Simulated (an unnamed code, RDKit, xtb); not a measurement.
**Isomers of C3H8FPSi, a sample narrowed down**

A sample of isomers of C3H8FPSi is drawn. Aim: find which of them has the lowest free energy at 298.15 K, then its properties. The sample is small against all isomers, and the most stable one of this formula need not be in it.

The funnel: GFN2-xTB relaxations, single points with a density functional, relaxations at B3LYP-D3(BJ)/def2-SVP, harmonic vibrations (at GFN2-xTB), and a last energy at a higher level. All values are calculated.

## Step 1: Possible bonding patterns

Isomers were taken from a list of plausible structures; this is a sample, not all of them. That gives 7 candidates.

| label | SMILES | spin |
| --- | --- | --- |
| c140 | F[C@H]1C[Si@H](P)C1 | singlet |
| c346 | C=C(F)C[SiH2]P | singlet |
| c397 | C=C[Si@H](P)CF | singlet |
| c476 | C=CC[Si@H](F)P | singlet |
| c594 | C[Si@@]1(P)C[C@H]1F | singlet |
| c600 | F[C@@H]1CC[Si@@H]1P | singlet |
| c985 | FC/C=C\[SiH2]P | singlet |

Candidates are built by distance geometry, with a force field where one applies, in up to four conformers (letters a to d).

## Step 2: First filter: tight binding

All 21 starts are relaxed the same way. One of them, c397a (taken from a list of plausible isomers, embedded by distance geometry and MMFF94), in full:

File start.xyz:

```xyz
14
c397a
C      0.071410     0.421107     0.710803
C      0.309230    -0.935048     0.654678
C     -0.871349    -1.530014    -2.166246
F     -0.787972    -0.205039    -2.539024
P      2.442029    -1.492206    -1.730193
Si     0.429056    -1.911413    -0.919784
H     -0.073011     1.043633    -0.169267
H     -0.010356     0.861766     1.719644
H      0.440132    -1.524885     1.575545
H      0.383771    -3.353364    -0.527249
H      3.167662    -1.514051    -0.476443
H      2.336651    -0.088242    -1.784309
H     -0.760592    -2.144880    -3.108087
H     -1.861095    -1.733127    -1.810434
```

Run with:

```console
$ xtb start.xyz --gfn 2 --opt
```

The program printed (excerpt; [...] marks lines left out):

```text
* xtb version 6.7.1
[...]
          :  # basis functions                  44          :
[...]
          :  # electrons                        36          :
[...]
          :  Hamiltonian                  GFN2-xTB          :
[...]
          :  net charge                          0          :
          :  unpaired electrons                  0          :
[...]
   *** convergence criteria satisfied after 13 iterations ***
[...]
   *** GEOMETRY OPTIMIZATION CONVERGED AFTER 24 ITERATIONS ***
[...]
   *** convergence criteria satisfied after 3 iterations ***
[...]
         ::                     SUMMARY                     ::
         :::::::::::::::::::::::::::::::::::::::::::::::::::::
         :: total energy             -19.418975661518 Eh    ::
         :: gradient norm              0.000907731656 Eh/a0 ::
         :: HOMO-LUMO gap              3.656379595080 eV    ::
         ::.................................................::
         :: SCC energy               -19.622360145722 Eh    ::
         :: -> isotropic ES            0.029330451421 Eh    ::
         :: -> anisotropic ES         -0.000156575779 Eh    ::
         :: -> anisotropic XC          0.004039805819 Eh    ::
         :: -> dispersion             -0.010053449510 Eh    ::
         :: repulsion energy           0.203384484204 Eh    ::
         :: add. restraining           0.000000000000 Eh    ::
         :: total charge               0.000000000000 e     ::
         :::::::::::::::::::::::::::::::::::::::::::::::::::::
[...]
        18        2.0000           -0.3838432             -10.4449 (HOMO)
        19                         -0.2494737              -6.7885 (LUMO)
[...]
     #   Z          covCN         q      C6AA      α(0)
     1   6          2.848    -0.070    29.725     8.936
     2   6          2.782    -0.120    31.035     9.125
     3   6          3.501     0.003    22.122     6.976
     4   9          0.789    -0.271    11.998     4.092
     5  15          2.882    -0.210   170.029    23.431
     6  14          3.612     0.465    98.787    19.080
     7   1          0.926     0.053     2.281     2.362
     8   1          0.926     0.044     2.397     2.421
     9   1          0.925     0.037     2.484     2.464
    10   1          0.916    -0.074     4.720     3.398
    11   1          0.977     0.022     2.689     2.562
    12   1          0.977     0.055     2.247     2.343
    13   1          0.924     0.033     2.547     2.496
    14   1          0.924     0.031     2.578     2.511
[...]
     #   Z sym  total        # sym  WBO       # sym  WBO       # sym  WBO
 ---------------------------------------------------------------------------
     1   6      3.990 --     2      1.976     7      0.977     8      0.973
     2   6      3.983 --     1      1.976     9      0.970     6      0.915
     3   6      3.854 --    14      0.988    13      0.986     4      0.943
                             6      0.821
     4   9      0.992 --     3      0.943
     5  15      3.090 --    11      0.976     6      0.968    12      0.968
     6  14      3.674 --     5      0.968     2      0.915    10      0.865
                             3      0.821
     7   1      0.997 --     1      0.977
     8   1      0.998 --     1      0.973
     9   1      0.999 --     2      0.970
    10   1      0.995 --     6      0.865
    11   1      0.999 --     5      0.976
[...]
molecular dipole:
                 x           y           z       tot (Debye)
 q only:       -0.151      -0.586       0.828
   full:       -0.298      -0.282       0.865       2.433
molecular quadrupole (traceless):
[...]
          | TOTAL ENERGY              -19.418975661518 Eh   |
          | GRADIENT NORM               0.000907731656 Eh/α |
          | HOMO-LUMO GAP               3.656379595080 eV   |
           -------------------------------------------------
[...]
```

## Step 3: Distinct minima at GFN2-xTB

21 of the 21 relaxations converged; 1 ended on a minimum already found. 20 distinct structures remain:

| label | start | SMILES after | spin | energy (kcal/mol) |
| --- | --- | --- | --- | --- |
| c476d | drawn | C=CC[Si@H](F)P | singlet | 0.0 |
| c476b | drawn | C=CC[Si@H](F)P | singlet | 0.3 |
| c476c | drawn | C=CC[Si@H](F)P | singlet | 0.6 |
| c476a | drawn | C=CC[Si@H](F)P | singlet | 0.8 |
| c140a | drawn | F[C@H]1C[Si@H](P)C1 | singlet | 31.0 |
| c140b | drawn | F[C@H]1C[Si@H](P)C1 | singlet | 31.1 |
| c346a | drawn | C=C(F)C[SiH2]P | singlet | 33.3 |
| c600c | drawn | F[C@@H]1CC[Si@@H]1P | singlet | 34.1 |
| c346b | drawn | C=C(F)C[SiH2]P | singlet | 34.1 |
| c600a | drawn | F[C@@H]1CC[Si@@H]1P | singlet | 34.3 |
| c346c | drawn | C=C(F)C[SiH2]P | singlet | 34.4 |
| c985b | drawn | FC/C=C\[SiH2]P | singlet | 39.1 |
| c985c | drawn | FC/C=C\[SiH2]P | singlet | 39.6 |
| c985a | drawn | FC/C=C\[SiH2]P | singlet | 39.9 |
| c985d | drawn | FC/C=C\[SiH2]P | singlet | 40.5 |
| c397a | drawn | C=C[Si@H](P)CF | singlet | 51.4 |
| c397b | drawn | C=C[Si@H](P)CF | singlet | 52.0 |
| c397c | drawn | C=C[Si@H](P)CF | singlet | 52.0 |
| c397d | drawn | C=C[Si@H](P)CF | singlet | 52.5 |
| c594a | drawn | C[Si@@]1(P)C[C@H]1F | singlet | 58.0 |

## Step 4: Second filter: single points

A choice of the minima (the low ones first, few conformers of a pattern, up to a cap) and the lowest that fell apart get a single point at r2SCAN-D4/def2-SVP on the tight-binding geometry, and one at HF/STO-3G for comparison. The lowest singlets are also tried as triplets at the same geometry (label ending in t). The first, c476d:

File input.yaml:

```yaml
crystal:
  periodic: [false, false, false]
  atoms:
    - {symbol: C, position_ang: [0.176948, -0.822338, -2.296193]}
    - {symbol: C, position_ang: [-0.280405, -0.479629, -1.106505]}
    - {symbol: C, position_ang: [-0.731532, 0.892508, -0.736101]}
    - {symbol: F, position_ang: [1.839959, 2.058376, -0.375598]}
    - {symbol: P, position_ang: [1.153646, 0.191704, 1.989199]}
    - {symbol: Si, position_ang: [0.510413, 1.698413, 0.469882]}
    - {symbol: H, position_ang: [0.508275, -1.823157, -2.513352]}
    - {symbol: H, position_ang: [0.231900, -0.113308, -3.106199]}
    - {symbol: H, position_ang: [-0.322689, -1.210283, -0.306408]}
    - {symbol: H, position_ang: [-1.714298, 0.840388, -0.265714]}
    - {symbol: H, position_ang: [-0.822421, 1.510984, -1.628527]}
    - {symbol: H, position_ang: [0.063224, 3.014187, 0.921442]}
    - {symbol: H, position_ang: [-0.073020, 0.154068, 2.635049]}
    - {symbol: H, position_ang: [1.665949, 1.116109, 2.884735]}
basis:
  gaussian: {orbitals: def2-SVP}
hamiltonian: {xc: {name: r2SCAN}, dispersion: d4}
scf: {lower_state_search: "off"}
```

Run with:

```console
$ dft run input.yaml --threads 4 --pin off --max-ram 7830MiB --events-out events.jsonl --progress --plain --runs-dir runs
```

The program printed (excerpt; [...] marks lines left out):

```text
Warning: RAYON_NUM_THREADS=4 ignored (pool sized by the plan → 4); use --threads N
Functional definition: r2SCAN
  name "r2SCAN"
[...]
1489 factors; their error is unknown
[...]
mean field -23111.31011385 eV, -849.3249812754 hartree, gradient 8.0e-6 eV, S^2 0.000000; 0 other end points of the search recorded, 0 dependent functions left out
reference -23111.31012527 eV, -849.3249816949 hartree; 32, 32 occupied and 100, 100 virtual orbitals, 1489 factors
Total energy: -23111.40257740 eV, -849.3283792482 hartree
Checks for a lower state left out: stability, starts, cluster_reference, orbital_swaps, neighbouring_geometries, increment
```

Run time: 1.9 s. Hardware: 4 threads of Arm Neoverse V1, shared host; peak memory 0.17 GiB.

Relative energies in kcal/mol, each column from its lowest structure that stays in one piece:

| label | SMILES | spin | GFN2-xTB | HF/STO-3G | r2SCAN-D4/def2-SVP |
| --- | --- | --- | --- | --- | --- |
| c476b | C=CC[Si@H](F)P | singlet | 0.3 | 12.4 | 0.0 |
| c476d | C=CC[Si@H](F)P | singlet | 0.0 | 13.6 | 0.6 |
| c140b | F[C@H]1C[Si@H](P)C1 | singlet | 31.1 | 0.0 | 34.6 |
| c140a | F[C@H]1C[Si@H](P)C1 | singlet | 31.0 | 1.2 | 35.3 |
| c476bt | C=CC[Si@H](F)P | triplet | – | – | 93.9 |
| c140bt | F[C@H]1C[Si@H](P)C1 | triplet | – | – | 164.8 |

## Step 5: Relaxing the best candidates

3 candidates are relaxed at B3LYP-D3(BJ)/def2-SVP (chosen among the lowest in one piece, one conformer a pattern, with other spins of them). The first, c476b:

File input.yaml:

```yaml
basis:
  gaussian: {orbitals: def2-SVP}
crystal:
  periodic: [false, false, false]
  atoms:
    - {symbol: C, position_ang: [-2.549773, 0.767360, -0.006965]}
    - {symbol: C, position_ang: [-2.536372, -0.544069, 0.153080]}
    - {symbol: C, position_ang: [-2.594986, -1.232451, 1.472245]}
    - {symbol: F, position_ang: [-1.080270, -2.501849, 3.485484]}
    - {symbol: P, position_ang: [0.675249, -0.236256, 2.227922]}
    - {symbol: Si, position_ang: [-0.865370, -1.848443, 2.019569]}
    - {symbol: H, position_ang: [-2.639219, 1.439071, 0.831707]}
    - {symbol: H, position_ang: [-2.484573, 1.226213, -0.978512]}
    - {symbol: H, position_ang: [-2.443234, -1.194409, -0.706807]}
    - {symbol: H, position_ang: [-3.272241, -2.085516, 1.416370]}
    - {symbol: H, position_ang: [-2.983474, -0.549669, 2.230831]}
    - {symbol: H, position_ang: [-0.371378, -2.959808, 1.215091]}
    - {symbol: H, position_ang: [0.452959, 0.276107, 0.961015]}
    - {symbol: H, position_ang: [-0.186804, 0.678410, 2.813958]}
scf: {lower_state_search: off}
hamiltonian: {xc: {name: B3LYP}, dispersion: d3bj}
relax: {f_tol: 0.006}
```

Run with:

```console
$ dft run input.yaml --threads 4 --pin off --max-ram 7830MiB --events-out events.jsonl --progress --plain --runs-dir runs
```

The program printed (excerpt; [...] marks lines left out):

```text
Warning: RAYON_NUM_THREADS=4 ignored (pool sized by the plan → 4); use --threads N
[...]
Functional definition: B3LYP
  name "B3LYP"
[...]
1420 factors; integrals over basis functions are off by at most 4.2e-4 eV
[...]
mean field -23117.03978253 eV, -849.5355427155 hartree, gradient 4.5e-6 eV, S^2 0.000000; 0 other end points of the search recorded, 0 dependent functions left out
[...]
reference -23117.04005100 eV, -849.5355525817 hartree; 32, 32 occupied and 100, 100 virtual orbitals, 1420 factors
relax step   1: F+E_penalty+E_count = -23117.69237865 eV  Δ(F+E_penalty+E_count) = +0.000e0 eV  max|allowed force component| = 1.032e0 eV/Å  Δτ_max = 0.0000 Å  (15 SCF iters, accepted)
[...]
relax step   6: F+E_penalty+E_count = -23117.83021509 eV  Δ(F+E_penalty+E_count) = -1.106e-3 eV  max|allowed force component| = 5.867e-2 eV/Å  Δτ_max = 0.0125 Å  (20 SCF iters, accepted)
[...]
Atom 5 at    -0.871671    -1.834982     1.991835 Å, force    -0.001575    -0.000692     0.001099 eV/Å
Atom 6 at    -2.496984     1.480048     0.656862 Å, force    -0.000483    -0.000214    -0.000919 eV/Å
Atom 7 at    -2.497210     1.074797    -1.164647 Å, force     0.000159     0.000216     0.000540 eV/Å
Atom 8 at    -2.607136    -1.304387    -0.671343 Å, force     0.000055     0.000053     0.000672 eV/Å
Atom 9 at    -3.285705    -2.020900     1.612447 Å, force     0.000107     0.000069     0.000319 eV/Å
Atom 10 at    -2.874693    -0.429225     2.294451 Å, force     0.000199    -0.000402     0.000249 eV/Å
Atom 11 at    -0.382075    -2.762315     0.933982 Å, force     0.000272     0.000262    -0.000083 eV/Å
Atom 12 at     0.376589     0.399071     1.102850 Å, force    -0.000020     0.000165    -0.000033 eV/Å
Atom 13 at    -0.211333     0.592692     3.092067 Å, force    -0.000281     0.000082     0.000273 eV/Å
Dipole moment:    -0.237517     0.193280    -0.277781 e Å
Checks for a lower state left out: stability, starts, cluster_reference, orbital_swaps, neighbouring_geometries, increment
```

It took 41 s on 4 threads of Arm Neoverse V1, shared host; peak memory 0.3 GiB.

Energy change by step (eV): 0.0000, -0.1173, -0.1280, -0.1273, -0.1367, -0.1378, -0.1384, -0.1396, -0.1411, -0.1417, -0.1422, -0.1427, -0.1430, -0.1431, -0.1434, -0.1432, -0.1436, -0.1436, -0.1436, -0.1436, -0.1436, -0.1436.

After the run. Bond lengths: C1–C2 1.338 Å, C2–C3 1.499 Å, C3–Si6 1.889 Å, F4–Si6 1.636 Å, P5–Si6 2.266 Å, C1–H7 1.095 Å, C1–H8 1.093 Å, C2–H9 1.097 Å, C3–H10 1.105 Å, C3–H11 1.103 Å, Si6–H12 1.490 Å, P5–H13 1.431 Å, P5–H14 1.431 Å. Some angles: C1–C2–C3 125.5°, C2–C3–Si6 111.4°, C3–Si6–F4 107.6°, C3–Si6–P5 114.5°, F4–Si6–P5 107.6°, C1–C2–H9 118.6°, C3–C2–H9 115.9°, C2–C1–H7 121.5°, C2–C1–H8 121.4°, C2–C3–H10 111.2°.

## Step 6: After refinement

| label | spin | r2SCAN-D4/def2-SVP (kcal/mol) | B3LYP-D3(BJ)/def2-SVP, relaxed (kcal/mol) | time |
| --- | --- | --- | --- | --- |
| c476b | singlet | 0.0 | 0.0 | 41 s |
| c140b | singlet | 34.6 | 36.8 | 28 s |
| c476bt | triplet | 93.9 | 62.7 | 92 s |

c476b: Bond lengths: C1–C2 1.338 Å, C2–C3 1.499 Å, C3–Si6 1.889 Å, F4–Si6 1.636 Å, P5–Si6 2.266 Å, C1–H7 1.095 Å, C1–H8 1.093 Å, C2–H9 1.097 Å, C3–H10 1.105 Å, C3–H11 1.103 Å, Si6–H12 1.490 Å, P5–H13 1.431 Å, P5–H14 1.431 Å. Some angles: C1–C2–C3 125.5°, C2–C3–Si6 111.4°, C3–Si6–F4 107.6°, C3–Si6–P5 114.5°, F4–Si6–P5 107.6°, C1–C2–H9 118.6°, C3–C2–H9 115.9°, C2–C1–H7 121.5°, C2–C1–H8 121.4°, C2–C3–H10 111.2°.

c140b: Bond lengths: C1–C2 1.543 Å, C1–C3 1.544 Å, C1–F4 1.384 Å, C2–Si6 1.909 Å, C3–Si6 1.908 Å, P5–Si6 2.272 Å, C1–H7 1.105 Å, C2–H8 1.098 Å, C2–H9 1.103 Å, Si6–H10 1.491 Å, P5–H11 1.430 Å, P5–H12 1.430 Å, C3–H13 1.103 Å, C3–H14 1.098 Å. Some angles: C1–C2–Si6 86.9°, C2–C1–C3 101.5°, C2–C1–F4 114.0°, C3–C1–F4 114.0°, C1–C3–Si6 86.9°, C2–Si6–C3 77.5°, C2–Si6–P5 119.0°, C3–Si6–P5 113.9°, C1–C2–H8 116.7°, C1–C2–H9 108.9°.

c476bt: Bond lengths: C1–C2 1.454 Å, C2–C3 1.494 Å, C3–Si6 1.895 Å, F4–Si6 1.637 Å, P5–Si6 2.268 Å, C1–H7 1.098 Å, C1–H8 1.099 Å, C2–H9 1.099 Å, C3–H10 1.106 Å, C3–H11 1.103 Å, Si6–H12 1.489 Å, P5–H13 1.430 Å, P5–H14 1.430 Å. Some angles: C1–C2–C3 123.4°, C2–C3–Si6 110.9°, C3–Si6–F4 108.0°, C3–Si6–P5 115.0°, F4–Si6–P5 107.5°, C1–C2–H9 119.3°, C3–C2–H9 117.2°, C2–C1–H7 122.4°, C2–C1–H8 121.4°, C2–C3–H10 111.7°.

## Step 7: Vibrations and thermal terms

The lowest few in one piece go on as finalists. In this search the thermal terms come from GFN2-xTB at its own nearest minimum. The first, c476b:

File start.xyz:

```xyz
14
c476b
C     -2.521506     0.720083    -0.131171
C     -2.589713    -0.584586     0.156737
C     -2.581541    -1.173345     1.535362
F     -1.026754    -2.690222     3.377786
P      0.690245    -0.232039     2.347770
Si    -0.871671    -1.834982     1.991835
H     -2.496984     1.480048     0.656862
H     -2.497210     1.074797    -1.164647
H     -2.607136    -1.304387    -0.671343
H     -3.285705    -2.020900     1.612447
H     -2.874693    -0.429225     2.294451
H     -0.382075    -2.762315     0.933982
H      0.376589     0.399071     1.102850
H     -0.211333     0.592692     3.092067
```

Run with:

```console
$ xtb start.xyz --gfn 2 --ohess tight
```

The program printed (excerpt; [...] marks lines left out):

```text
* xtb version 6.7.1
[...]
          :  # basis functions                  44          :
[...]
          :  # electrons                        36          :
[...]
          :  Hamiltonian                  GFN2-xTB          :
[...]
          :  net charge                          0          :
          :  unpaired electrons                  0          :
[...]
   *** convergence criteria satisfied after 13 iterations ***
[...]
   *** GEOMETRY OPTIMIZATION CONVERGED AFTER 125 ITERATIONS ***
[...]
   *** convergence criteria satisfied after 3 iterations ***
[...]
         ::                     SUMMARY                     ::
         :::::::::::::::::::::::::::::::::::::::::::::::::::::
         :: total energy             -19.501781731842 Eh    ::
         :: gradient norm              0.000417458083 Eh/a0 ::
         :: HOMO-LUMO gap              4.569337848501 eV    ::
         ::.................................................::
         :: SCC energy               -19.718186074101 Eh    ::
         :: -> isotropic ES            0.030033826374 Eh    ::
         :: -> anisotropic ES          0.001660846031 Eh    ::
         :: -> anisotropic XC          0.007353745083 Eh    ::
         :: -> dispersion             -0.010221213505 Eh    ::
         :: repulsion energy           0.216404342259 Eh    ::
         :: add. restraining           0.000000000000 Eh    ::
         :: total charge              -0.000000000000 e     ::
         :::::::::::::::::::::::::::::::::::::::::::::::::::::
[...]
        18        2.0000           -0.3856569             -10.4943 (HOMO)
        19                         -0.2177369              -5.9249 (LUMO)
[...]
molecular dipole:
                 x           y           z       tot (Debye)
 q only:        0.091      -0.163      -0.597
   full:        0.061      -0.100      -0.895       2.294
molecular quadrupole (traceless):
[...]
          | TOTAL ENERGY              -19.501781731852 Eh   |
          | TOTAL ENTHALPY            -19.393862759480 Eh   |
          | TOTAL FREE ENERGY         -19.439084156813 Eh   |
          | GRADIENT NORM               0.000417588496 Eh/α |
[...]
```

## Step 8: Thermal terms of the finalists

As xtb prints them, at 298.15 K, with its own treatment of low modes:

| label | SMILES | spin | lowest mode (cm⁻¹) | zero-point (kcal/mol) | G − E (kcal/mol) |
| --- | --- | --- | --- | --- | --- |
| c476b | C=CC[Si@H](F)P | singlet | 27 | 61.2 | 39.3 |
| c140b | F[C@H]1C[Si@H](P)C1 | singlet | 23 | 62.2 | 41.2 |
| c476bt | C=CC[Si@H](F)P | triplet | 42 | 57.8 | 35.5 |

## Step 9: The final energy

Single points at CCSD(T)/def2-SVP + MP2/def2-TZVPP - MP2/def2-SVP on the refined geometries decide the order.

c476b, CCSD(T)/def2-SVP:

File input.yaml:

```yaml
crystal:
  periodic: [false, false, false]
  atoms:
    - {symbol: C, position_ang: [-2.521506, 0.720083, -0.131171]}
    - {symbol: C, position_ang: [-2.589713, -0.584586, 0.156737]}
    - {symbol: C, position_ang: [-2.581541, -1.173345, 1.535362]}
    - {symbol: F, position_ang: [-1.026754, -2.690222, 3.377786]}
    - {symbol: P, position_ang: [0.690245, -0.232039, 2.347770]}
    - {symbol: Si, position_ang: [-0.871671, -1.834982, 1.991835]}
    - {symbol: H, position_ang: [-2.496984, 1.480048, 0.656862]}
    - {symbol: H, position_ang: [-2.497210, 1.074797, -1.164647]}
    - {symbol: H, position_ang: [-2.607136, -1.304387, -0.671343]}
    - {symbol: H, position_ang: [-3.285705, -2.020900, 1.612447]}
    - {symbol: H, position_ang: [-2.874693, -0.429225, 2.294451]}
    - {symbol: H, position_ang: [-0.382075, -2.762315, 0.933982]}
    - {symbol: H, position_ang: [0.376589, 0.399071, 1.102850]}
    - {symbol: H, position_ang: [-0.211333, 0.592692, 3.092067]}
basis:
  gaussian:
    orbitals: def2-SVP
correlation:
  method: ccsd_t
  frozen_orbitals: {P: 5, C: 1, H: 0, Si: 5, F: 1}
```

Run with:

```console
$ dft run input.yaml --threads 4 --pin off --max-ram 7830MiB --events-out events.jsonl --progress --plain --runs-dir runs
```

The program printed (excerpt; [...] marks lines left out):

```text
Warning: RAYON_NUM_THREADS=4 ignored (pool sized by the plan → 4); use --threads N
Functional definition: HF
  name "HF"
[...]
1307 factors; integrals over basis functions are off by at most 1.7e-3 eV
[...]
mean field -23049.48262325 eV, -847.0528629039 hartree, gradient 2.4e-6 eV, S^2 0.000000; 0 other end points of the search recorded, 0 dependent functions left out
14 core orbitals not correlated: weight in the atoms' cores, before any rotation towards them, 1.000 or more for the frozen orbitals, at most 0.000 for the correlated occupied ones
reference -23049.48262325 eV, -847.0528629039 hartree; 18, 18 occupied and 100, 100 virtual orbitals, 1307 factors
second order -22.08868475 eV of doubles, -0.00000000 eV of singles
cycle   1  -23.20757651 eV  change    -1.1e0 eV  update   1.1e-1
[...]
cycle   9  -23.98868610 eV  change   -1.2e-5 eV  update   2.4e-5
perturbative correction -0.71567166 eV, -0.0263004486 hartree
Total energy: -23074.18698101 eV, -847.9607313065 hartree
```

Wall time 14 s (4 threads of Arm Neoverse V1, shared host); peak memory 0.87 GiB.

(Part 1 of 2 ends here.)
